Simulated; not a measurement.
# Y3Pd2: a trial structure relaxed

Aim: relax Y3Pd2 from this start, corundum type (R-3c, No. 167), and see where it ends.

Method: DFT PBE, scalar-relativistic, plane waves, PAW.

## Step 1: The system as given

It takes space group R-3c (No. 167, trigonal). The conventional cell has a = 6.803 Å, b = 6.803 Å, c = 18.573 Å, α = 90.00°, β = 90.00°, γ = 120.00°. Y (site symmetry 2) has 4 Pd at 2.65 to 2.82 Å as nearest neighbours. Pd (site symmetry 3) is surrounded by 6 Y at 2.65 to 2.82 Å.

As a file:

```
Y Pd
1.0
     3.40133    1.96376    6.19094
    -3.40133    1.96376    6.19094
     0.00000   -3.92752    6.19094
Y Pd
6 4
Direct
  0.05625 0.44375 0.75000
  0.75000 0.05625 0.44375
  0.44375 0.75000 0.05625
  0.94375 0.55625 0.25000
  0.25000 0.94375 0.55625
  0.55625 0.25000 0.94375
  0.85218 0.85218 0.85218
  0.64782 0.64782 0.64782
  0.14782 0.14782 0.14782
  0.35218 0.35218 0.35218
```

## Step 2: Quick check of gap, pressure and forces

File input.yaml:

```yaml
crystal:
  lattice:
    - [3.401333851, 1.9637610145, 6.1909383892]
    - [-3.401333851, 1.9637610145, 6.1909383892]
    - [0.0, -3.927522029, 6.1909383892]
  atoms:
    - { symbol: "Y", position: [0.05625, 0.44375, 0.75] }
    - { symbol: "Y", position: [0.75, 0.05625, 0.44375] }
    - { symbol: "Y", position: [0.44375, 0.75, 0.05625] }
    - { symbol: "Y", position: [0.94375, 0.55625, 0.25] }
    - { symbol: "Y", position: [0.25, 0.94375, 0.55625] }
    - { symbol: "Y", position: [0.55625, 0.25, 0.94375] }
    - { symbol: Pd, position: [0.85218, 0.85218, 0.85218] }
    - { symbol: Pd, position: [0.64782, 0.64782, 0.64782] }
    - { symbol: Pd, position: [0.14782, 0.14782, 0.14782] }
    - { symbol: Pd, position: [0.35218, 0.35218, 0.35218] }
basis:
  ecutwfc: 420
kpoints:
  mp_grid: { grid: [3, 3, 3] }
hamiltonian:
  xc: pbe
scf:
  occupations: { method: gaussian, width: 0.1 }
  lower_state_search: "off"
output:
  forces: true
  stress: true
  eigenvalues: true
```

On the command line:

```sh
$ dft run input.yaml --threads 1 --pin off --max-ram 2560MiB --backend cpu --events-out ev --progress --plain --runs-dir out
```

What it wrote, cut to the lines that bear on the results:

```text
[...]
SCF converged after 8 iterations
Free energy (F): -50987.791538 eV
[...]
E sigma→0 (E₀):  -50987.771979 eV
Entropy (-TS):   -0.039116 eV (-3.912 meV/atom)
Fermi energy:    12.640221 eV
[...]
--- Forces (eV/Å), atoms counted from 1 ---
  atom   1  Y     -0.07525903     0.00000000     0.00000000
  atom   2  Y      0.03762952    -0.06517623    -0.00000000
  atom   3  Y      0.03762952     0.06517623     0.00000000
  atom   4  Y      0.07525903     0.00000000    -0.00000000
  atom   5  Y     -0.03762952     0.06517623    -0.00000000
  atom   6  Y     -0.03762952    -0.06517623    -0.00000000
  atom   7  Pd     0.00000000     0.00000000    -0.62555034
  atom   8  Pd     0.00000000    -0.00000000     0.62555034
[...]
--- Stress (GPa, compression-positive) ---
       12.783620       0.000000       0.000000
        0.000000      12.783620      -0.000000
        0.000000      -0.000000       9.046059
  P = ⅓ Tr σ = 11.5378 GPa (115.378 kbar)
--- Band table (eV; the first three rows and the last of 6) ---
[...]
```

It took 9.1 s on 1 thread of Arm Neoverse V1, shared host; peak memory 0.53 GiB.

The probe gives pressure 11.5 GPa, largest force 0.63 eV/Å, gap on this mesh none (metal). With stress or forces this large, a rough relaxation on a coarse mesh goes ahead of the careful one.

(Continued in part 2 of 4.)
